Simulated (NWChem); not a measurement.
System: C2H7AlO; SMILES [CH3][Al]([CH3])[OH]

```xyz
11

Al    -0.0034     0.0062     0.0708
C     -1.6928    -0.1181    -0.8943
H     -2.5481    -0.2060    -0.2066
H     -1.7106    -0.9894    -1.5709
H     -1.8599     0.7698    -1.5279
C      1.7392     0.1157    -0.8170
H      1.9257    -0.7906    -1.4193
H      2.5879     0.2316    -0.1245
H      1.7672     0.9639    -1.5226
O     -0.1310     0.0124     1.7791
H      0.6045     0.0712     2.3904
```
Atoms are numbered in this order, from 1.

Program: NWChem. Pople sets run with spherical d functions. Coordinates come from a PBE0/def2-SVP optimisation. Atomic charges in e: unrestrained fits to the electrostatic potential beside Mulliken populations; buried atoms are poorly determined by the fit.

For level Hartree-Fock/6-31G*:

```
Quantity      Value
------------  -----
ESP Al1        1.11
Mulliken Al1   1.11
ESP C2        -0.56
Mulliken C2   -0.83
ESP C6        -0.68
Mulliken C6   -0.84
ESP O10       -0.92
Mulliken O10  -0.96
```

Question: How do the values read with level B3LYP/def2-SVP instead?

Answer: 
| Item | Result |
|---|---|
| ESP Al1 | 0.89 |
| Mulliken Al1 | 0.73 |
| ESP C2 | -0.42 |
| Mulliken C2 | -0.33 |
| ESP C6 | -0.53 |
| Mulliken C6 | -0.35 |
| ESP O10 | -0.79 |
| Mulliken O10 | -0.45 |
